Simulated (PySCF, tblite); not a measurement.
**C4H11FSeSi2: geometry, infrared bands and NMR shifts**

Wanted: the infrared bands and NMR shifts of C4H11FSeSi2 (`CC/C(=C\F)[SiH2][Se][SiH3]`), by calculation.

Programs: tblite 0.8.0 and PySCF 2.14.0, with density-fitted response routines of our own. Each step states its level of theory. These are calculated values for one molecule in the gas phase, unless marked as measured. Atoms count from 0, in the outputs and in this text.

### 1 Starting geometry

19 atoms, charge 0, multiplicity 1; geometry from: force field or distance geometry start.

Bonds of the start (Å): C0–C1 1.51, C1–C2 1.50, C2–C3 1.36, C3–F4 1.36, C2–Si5 1.85, Si5–Se6 2.29, Se6–Si7 2.29, C0–H8 1.11, C0–H9 1.11, C0–H10 1.11, C1–H11 1.11, C1–H12 1.12, C3–H13 1.08, Si5–H14 1.46, Si5–H15 1.48, Si7–H16 1.47, Si7–H17 1.46, Si7–H18 1.47.

### 2 Geometry optimisation with GFN2-xTB

What the job is given:

```
{"job": {"kind": "relax", "xc": "GFN2-xTB", "basis": "xTB"}, "charge": 0, "multiplicity": 1}
C     -2.478500    -0.509200     0.711400
C     -1.019800    -0.115400     0.811700
C     -0.463200     0.338100    -0.505700
C     -0.756500     1.567000    -1.003300
F     -1.545200     2.423700    -0.296200
Si     0.634300    -0.784700    -1.481100
Se     2.699900     0.175500    -1.704500
Si     3.038900     0.082200     0.559000
H     -3.095100     0.365300     0.410200
H     -2.619800    -1.320800    -0.029200
H     -2.853200    -0.868900     1.695900
H     -0.894500     0.678800     1.582900
H     -0.449400    -1.001500     1.191800
H     -0.346700     1.880300    -1.952400
H      0.054200    -1.000200    -2.807700
H      0.771500    -2.075500    -0.777800
H      2.892600    -1.308600     1.018600
H      4.382400     0.559000     0.870200
H      2.038300     0.924500     1.240800
```

The run is started by

```bash
> OMP_NUM_THREADS=1 python probes_run.py task.json out
```

One launch serves the whole session: the jobs run in the order shown.

What it wrote:

```text
step      E/eV     max force
  0    -695.60769    2.058
  1    -695.70092    1.759
  2    -695.74028    0.507
  3    -695.76066    0.500
  4    -695.77557    0.217
  5    -695.78058    0.164
  6    -695.78617    0.247
  7    -695.78954    0.241
  8    -695.79309    0.119
  9    -695.79606    0.125
 10    -695.79873    0.126
 11    -695.80075    0.133
 12    -695.80264    0.100
 13    -695.80486    0.106
 14    -695.80765    0.147
 15    -695.81079    0.159
 16    -695.81360    0.103
 17    -695.81569    0.089
 18    -695.81732    0.092
 19    -695.81877    0.094
 20    -695.82010    0.102
 21    -695.82128    0.090
 22    -695.82233    0.101
 23    -695.82341    0.094
 24    -695.82470    0.102
 25    -695.82623    0.107
 26    -695.82784    0.089
 27    -695.82931    0.122
 28    -695.83069    0.117
 29    -695.83213    0.083
 30    -695.83364    0.105
 31    -695.83502    0.095
 32    -695.83620    0.093
 33    -695.83719    0.071
 34    -695.83808    0.065
 35    -695.83886    0.066
 36    -695.83948    0.078
 37    -695.83998    0.064
 38    -695.84044    0.046
 39    -695.84090    0.047
 40    -695.84131    0.049
 41    -695.84168    0.059
 42    -695.84205    0.053
 43    -695.84248    0.049
 44    -695.84296    0.052
 45    -695.84343    0.054
 46    -695.84386    0.055
 47    -695.84428    0.051
 48    -695.84472    0.060
 49    -695.84513    0.045
 50    -695.84548    0.055
 51    -695.84579    0.062
 52    -695.84617    0.055
 53    -695.84667    0.056
 54    -695.84722    0.058
 55    -695.84774    0.060
 56    -695.84822    0.066
 57    -695.84868    0.057
 58    -695.84913    0.052
 59    -695.84952    0.052
 60    -695.84987    0.053
 61    -695.85032    0.070
 62    -695.85095    0.091
 63    -695.85174    0.086
 64    -695.85252    0.056
 65    -695.85297    0.041
 66    -695.85325    0.042
 67    -695.85355    0.042
 68    -695.85386    0.039
 69    -695.85422    0.065
 70    -695.85468    0.085
 71    -695.85528    0.094
 72    -695.85599    0.080
 73    -695.85669    0.059
 74    -695.85732    0.068
 75    -695.85794    0.054
 76    -695.85860    0.088
 77    -695.85934    0.087
 78    -695.86035    0.064
 79    -695.86107    0.054
 80    -695.86169    0.049
 81    -695.86211    0.041
 82    -695.86242    0.039
 83    -695.86268    0.042
 84    -695.86294    0.036
 85    -695.86315    0.034
 86    -695.86333    0.034
 87    -695.86352    0.033
 88    -695.86372    0.029
 89    -695.86392    0.028
 90    -695.86410    0.029
 91    -695.86427    0.034
 92    -695.86446    0.040
 93    -695.86468    0.028
 94    -695.86490    0.035
 95    -695.86511    0.033
 96    -695.86528    0.032
 97    -695.86541    0.031
 98    -695.86562    0.026
 99    -695.86577    0.020
100    -695.86586    0.017
101    -695.86591    0.013
102    -695.86596    0.014
103    -695.86603    0.021
104    -695.86611    0.025
105    -695.86619    0.020
106    -695.86624    0.015
107    -695.86628    0.018
108    -695.86630    0.013
109    -695.86634    0.014
110    -695.86638    0.012
111    -695.86640    0.011
112    -695.86642    0.012
113    -695.86644    0.012
114    -695.86648    0.017
115    -695.86653    0.021
116    -695.86659    0.018
117    -695.86664    0.013
118    -695.86667    0.019
119    -695.86671    0.023
120    -695.86678    0.023
121    -695.86689    0.025
122    -695.86702    0.024
123    -695.86713    0.029
124    -695.86722    0.031
125    -695.86734    0.037
126    -695.86751    0.049
127    -695.86773    0.041
128    -695.86791    0.037
129    -695.86804    0.026
130    -695.86814    0.028
131    -695.86826    0.025
132    -695.86837    0.021
133    -695.86846    0.021
134    -695.86856    0.022
135    -695.86868    0.022
136    -695.86880    0.021
137    -695.86889    0.015
138    -695.86895    0.017
139    -695.86900    0.016
140    -695.86907    0.019
141    -695.86915    0.020
142    -695.86925    0.022
143    -695.86936    0.024
144    -695.86953    0.033
145    -695.86980    0.041
146    -695.87020    0.055
147    -695.87039    0.078
148    -695.87068    0.111
149    -695.87128    0.049
150    -695.87163    0.045
151    -695.87246    0.066
152    -695.87291    0.073
153    -695.87394    0.060
154    -695.87504    0.102
155    -695.87329    0.176
156    -695.87630    0.055
157    -695.87667    0.052
158    -695.87738    0.069
159    -695.87833    0.070
160    -695.87905    0.069
161    -695.87993    0.059
162    -695.88031    0.084
163    -695.88095    0.057
164    -695.88145    0.057
165    -695.88213    0.057
166    -695.88279    0.065
167    -695.88341    0.095
168    -695.88426    0.078
169    -695.88530    0.065
170    -695.88587    0.064
171    -695.88637    0.051
172    -695.88672    0.041
173    -695.88687    0.028
174    -695.88695    0.026
175    -695.88702    0.016
176    -695.88707    0.015
177    -695.88714    0.017
178    -695.88720    0.016
179    -695.88726    0.016
180    -695.88732    0.021
181    -695.88739    0.028
182    -695.88748    0.034
183    -695.88758    0.032
184    -695.88770    0.030
185    -695.88784    0.026
186    -695.88799    0.027
187    -695.88817    0.036
188    -695.88835    0.040
189    -695.88856    0.041
190    -695.88881    0.033
191    -695.88911    0.039
192    -695.88942    0.039
193    -695.88969    0.044
194    -695.88994    0.041
195    -695.89016    0.035
196    -695.89038    0.038
197    -695.89057    0.040
198    -695.89077    0.028
199    -695.89099    0.033
200    -695.89120    0.033
201    -695.89153    0.035
202    -695.89186    0.043
203    -695.89218    0.037
204    -695.89240    0.042
205    -695.89258    0.028
206    -695.89271    0.027
207    -695.89285    0.031
208    -695.89296    0.025
209    -695.89312    0.029
210    -695.89329    0.027
211    -695.89348    0.035
212    -695.89369    0.043
213    -695.89394    0.047
214    -695.89421    0.037
215    -695.89449    0.041
216    -695.89474    0.045
217    -695.89502    0.063
218    -695.89529    0.068
219    -695.89562    0.044
220    -695.89591    0.038
221    -695.89620    0.038
222    -695.89647    0.040
223    -695.89673    0.034
224    -695.89697    0.036
225    -695.89725    0.034
226    -695.89756    0.041
227    -695.89784    0.045
228    -695.89837    0.045
229    -695.89889    0.045
230    -695.89916    0.062
231    -695.89962    0.037
232    -695.89980    0.028
233    -695.89995    0.029
234    -695.90006    0.024
235    -695.90024    0.028
236    -695.90039    0.034
237    -695.90051    0.025
238    -695.90058    0.014
239    -695.90062    0.012
240    -695.90064    0.016
241    -695.90065    0.012
242    -695.90067    0.007
```

The steps of the relaxation: (not every step is listed)

```csv
step,energy from step 0 (eV),largest force (eV/Å)
0,0.0000,2.0582
1,-0.0932,1.7585
2,-0.1326,0.5071
3,-0.1530,0.4995
4,-0.1679,0.2173
5,-0.1729,0.1640
6,-0.1785,0.2473
7,-0.1818,0.2409
8,-0.1854,0.1187
30,-0.2259,0.1053
52,-0.2385,0.0546
74,-0.2496,0.0683
96,-0.2576,0.0324
118,-0.2590,0.0189
140,-0.2614,0.0192
162,-0.2726,0.0845
184,-0.2800,0.0301
206,-0.2850,0.0269
228,-0.2907,0.0447
237,-0.2928,0.0253
238,-0.2929,0.0137
239,-0.2929,0.0122
240,-0.2929,0.0165
241,-0.2930,0.0122
242,-0.2930,0.0073
```

Close pairs (by a distance rule), those that changed most:

```
  bond  before (Å)  after (Å)  change (Å)
C2–Si5       1.848      1.884      +0.036
 C2–C3       1.358      1.325      -0.033
C1–H12       1.120      1.093      -0.027
C0–H10       1.113      1.087      -0.026
 C0–H8       1.112      1.087      -0.024
C1–H11       1.114      1.092      -0.022
 C0–H9       1.108      1.088      -0.020
 C3–F4       1.362      1.346      -0.016
```

The next job starts from the end point, and lists it.

### 3 Harmonic vibrations with GFN2-xTB

What the job is given:

```
{"job": {"kind": "ir", "xc": "GFN2-xTB", "basis": "xTB"}, "charge": 0, "multiplicity": 1}
C     -2.745723    -0.766950     0.184103
C     -1.592271    -0.062001     0.891947
C     -0.530541     0.352377    -0.085437
C     -0.266162     1.625485    -0.337715
F     -0.899940     2.643390     0.273801
Si     0.403078    -1.000435    -1.006704
Se     2.409713    -0.217295    -1.782080
Si     3.489271     0.360189     0.150570
H     -3.185771    -0.112313    -0.564455
H     -2.397326    -1.670890    -0.310538
H     -3.516705    -1.038353     0.901102
H     -1.971294     0.814377     1.421246
H     -1.153684    -0.741784     1.626635
H      0.473194     1.988600    -1.038441
H     -0.282316    -1.455827    -2.212218
H      0.677597    -2.105714    -0.085073
H      3.391310    -0.769889     1.068896
H      4.855277     0.628240    -0.270353
H      2.832488     1.538045     0.709157
```

What it wrote:

```text
mode    cm-1     km/mol
  1      27.8      1.31
  2      32.0      2.10
  3      49.0      0.08
  4      56.2      0.20
  5      76.7      3.04
  6     101.5      0.87
  7     162.1      0.22
  8     193.2      0.19
  9     210.0      2.28
 10     258.4      1.82
 11     309.6      6.49
 12     354.4     41.28
 13     365.2     32.38
 14     441.2     46.78
 15     456.9     18.08
 16     517.4     33.62
 17     527.4     36.33
 18     540.9     16.43
 19     598.1      9.62
 20     682.8    366.35
 21     733.1    259.84
 22     742.3     36.33
 23     745.3    341.77
 24     754.1    446.53
 25     771.0    250.62
 26     806.0      6.96
 27     836.9      4.61
 28     978.0      3.05
 29    1056.9     62.06
 30    1087.7      9.43
 31    1096.6    103.27
 32    1170.2     27.33
 33    1248.4      1.68
 34    1283.5      3.15
 35    1324.5      6.23
 36    1411.3      4.20
 37    1480.7      2.65
 38    1498.0      5.08
 39    1502.3      2.32
 40    1679.4    143.55
 41    2234.2    178.06
 42    2283.0    144.25
 43    2288.0    274.52
 44    2292.0    234.73
 45    2340.6    192.33
 46    2961.1     28.11
 47    2988.3     13.57
 48    3034.0     49.68
 49    3038.5     36.15
 50    3042.3     17.71
 51    3058.9     31.17
```

Which atoms move in the most intense modes:

```csv
cm⁻¹,km/mol,atoms
683,366.4,"H14 42 %, H15 38 %"
733,259.8,"H14 15 %, C3 15 %, C1 13 %, H15 13 %"
745,341.8,"H17 31 %, H16 25 %, H18 17 %, H14 11 %"
754,446.5,"H17 29 %, H18 21 %, H15 19 %, H14 16 %"
771,250.6,"H18 50 %, H16 43 %"
2288,274.5,"H18 73 %, H16 22 %"
2292,234.7,"H16 64 %, H18 21 %, H14 12 %"
2341,192.3,H17 95 %
```

### 4 NMR shieldings: PBE0/pcSseg-1

Settings changed since step 3:

```diff
@@ -1,2 +1,2 @@
-{"job": {"kind": "ir", "xc": "GFN2-xTB", "basis": "xTB"}, "charge": 0, "multiplicity": 1}
+{"job": {"kind": "nmr", "xc": "PBE0", "basis": "pcSseg-1"}, "charge": 0, "multiplicity": 1}
 C     -2.745723    -0.766950     0.184103
```

Method: GIAO PBE0/pcSseg-1 NMR shielding, non-relativistic, gas phase.

What it wrote:

```text
coarse grid: 73368 points
cycle   1  E = -3238.2636242032  dE = -3.539e-01  |g| = 8.157e-01  |ddm| = 4.020e+00
cycle   2  E = -3238.2393857124  dE =  2.424e-02  |g| = 7.240e-01  |ddm| = 9.259e-01
cycle   3  E = -3238.3195686568  dE = -8.018e-02  |g| = 2.238e-01  |ddm| = 6.391e-01
cycle   4  E = -3238.3292193449  dE = -9.651e-03  |g| = 5.453e-02  |ddm| = 1.999e-01
cycle   5  E = -3238.3298417327  dE = -6.224e-04  |g| = 2.254e-02  |ddm| = 7.079e-02
cycle   6  E = -3238.3299402031  dE = -9.847e-05  |g| = 4.059e-03  |ddm| = 2.245e-02
cycle   7  E = -3238.3299435482  dE = -3.345e-06  |g| = 1.122e-03  |ddm| = 4.352e-03
final grid: 152456 points
cycle   8  E = -3238.3298945466  dE =  2.541e-08  |g| = 1.348e-03  |ddm| = 3.056e-03
cycle   9  E = -3238.3298943077  dE =  2.389e-07  |g| = 1.757e-03  |ddm| = 2.574e-03
cycle  10  E = -3238.3298949263  dE = -6.186e-07  |g| = 2.252e-04  |ddm| = 1.468e-03
cycle  11  E = -3238.3298949355  dE = -9.182e-09  |g| = 2.535e-05  |ddm| = 2.162e-04
cycle  12  E = -3238.3298949357  dE = -1.623e-10  |g| = 9.327e-06  |ddm| = 3.325e-05
converged SCF energy = -3238.3298949357

GIAO shielding tensors (ppm)
atom      isotropic    diamagn.    paramagn.     s11        s22        s33       span
  0 C      169.182     247.238     -78.057    157.276    165.600    184.668     27.392
  1 C      162.835     245.148     -82.313    145.628    169.580    173.297     27.670
  2 C       68.277     267.475    -199.199    -32.356     74.178    163.008    195.365
  3 C       19.989     251.108    -231.118    -77.589     62.417     75.141    152.730
  4 F      268.590     474.029    -205.440    126.760    250.594    428.415    301.655
  5 Si     379.794     881.537    -501.743    326.279    396.007    417.096     90.817
  6 Se    2417.398    3004.821    -587.423   2283.065   2425.163   2543.967    260.902
  7 Si     410.069     880.021    -469.952    376.814    398.864    454.529     77.715
  8 H       30.823      29.324       1.499     26.947     29.112     36.409      9.462
  9 H       30.754      29.971       0.783     25.698     31.110     35.453      9.755
 10 H       30.400      27.502       2.898     25.835     27.142     38.222     12.387
 11 H       28.614      31.453      -2.839     23.357     28.895     33.590     10.233
 12 H       29.937      31.682      -1.745     25.305     29.040     35.466     10.161
 13 H       24.633      32.539      -7.906     19.463     24.120     30.317     10.854
 14 H       26.340      29.496      -3.156     21.236     25.744     32.039     10.804
 15 H       26.561      30.536      -3.975     21.614     26.135     31.934     10.320
 16 H       27.077      29.459      -2.382     23.035     24.695     33.500     10.465
 17 H       27.107      28.426      -1.320     22.633     24.552     34.135     11.501
 18 H       27.016      30.161      -3.145     22.013     26.293     32.743     10.730
```

Run time: 63 s. Hardware: 1 thread of Arm Neoverse V1, shared host; peak memory 1.1 GiB.

The references, computed at this level on geometries of the same kind, shield at (ppm): 1H TMS 31.72, 13C TMS 186.9, 29Si TMS 349.2, 19F CFCl3 170.9, 77Se Me2Se 1758. Their shielding less the atom's gives the shift. The references are single molecules in the gas phase, so shifts against H2O, NH3, PH3, H3PO4 or CFCl3 are not on the usual liquid scales and can be off by tens of ppm. Atoms listed in one row are averaged.

| atoms | environment | σ (ppm) | δ (ppm) |
| --- | --- | --- | --- |
| C3 | alkene CH | 20.0 | 166.9 |
| C2 | fully substituted alkene carbon | 68.3 | 118.6 |
| C1 | allylic sp3 CH2 | 162.8 | 24.1 |
| C0 | methyl carbon | 169.2 | 17.7 |
| H13 | hydrogen on an alkene CH | 24.63 | 7.08 |
| H14, H15 | hydrogen on a silicon bonded to C, Se | 26.45 | 5.27 |
| H16, H17, H18 | hydrogen on a silicon bonded to Se | 27.07 | 4.65 |
| H11, H12 | hydrogen on an allylic sp3 CH2 | 29.28 | 2.44 |
| H8, H9, H10 | hydrogen on a methyl carbon | 30.66 | 1.06 |
| F4 | vinylic fluorine | 268.6 | -97.6 |
| Si5 | silicon bonded to C, Se, 2 H | 379.8 | -30.6 |
| Si7 | silicon bonded to Se, 3 H | 410.1 | -60.9 |
| Se6 | selenium bonded to 2 Si | 2417 | -659 |

Charges from the same density, by scheme (e):

| atoms | Mulliken | IAO | Hirshfeld | ESP fit |
| --- | --- | --- | --- | --- |
| C0 | -0.29 | -0.41 | -0.11 | -0.25 |
| C1 | -0.16 | -0.25 | -0.07 | 0.18 |
| C2 | -0.64 | -0.33 | -0.11 | -0.23 |
| C3 | 0.35 | 0.15 | 0.04 | 0.09 |
| F4 | -0.28 | -0.27 | -0.08 | -0.16 |
| Si5 | 0.70 | 0.63 | 0.30 | 0.17 |
| Se6 | -0.64 | -0.35 | -0.14 | -0.28 |
| Si7 | 0.51 | 0.49 | 0.28 | 0.25 |

Mayer bond orders: C0–C1 1.04, C1–C2 1.01, C2–C3 1.86, C3–F4 0.96, C2–Si5 0.83, Si5–Se6 0.94, Se6–Si7 0.92.

### 5 What came out

| quantity | value |
| --- | --- |
| strongest single infrared mode (GFN2-xTB) | 754 cm⁻¹, 447 km/mol |
| zero-point energy (GFN2-xTB) | 82.5 kcal/mol |
| 13C shifts against TMS (PBE0/pcSseg-1) | 166.9, 118.6, 24.1, 17.7 ppm |
| 1H shifts against TMS (PBE0/pcSseg-1, means over atoms taken as alike) | 7.08, 5.27, 4.65, 2.44, 1.06 ppm |
| 19F shifts against CFCl3 (PBE0/pcSseg-1) | -97.6 ppm |
| 29Si shifts against TMS (PBE0/pcSseg-1) | -30.6, -60.9 ppm |
| 77Se shifts against Me2Se (PBE0/pcSseg-1) | -659 ppm |

**Reading.** Over 242 steps the energy fell by 0.293 eV; of the close pairs, C2–Si5 changed most, 1.848 to 1.884 Å. All 51 modes are real, so the xTB geometry is a minimum. The strongest single mode, at 754 cm⁻¹, is spread over several atoms, H17, H18, H15, H14 among them. GFN2-xTB is a fitted tight-binding method: band positions and strengths are rough. Its intensities can rank the bands wrongly. H13 (hydrogen on an alkene CH) lies farthest downfield among hydrogen, at 7.08 ppm; olefinic region. At PBE0/pcSseg-1: Shielding is most anisotropic at F4 (span 302 ppm, paramagnetic term -205 ppm). Spin-orbit coupling is left out, which matters for shieldings and couplings at and beside the heavy atoms.
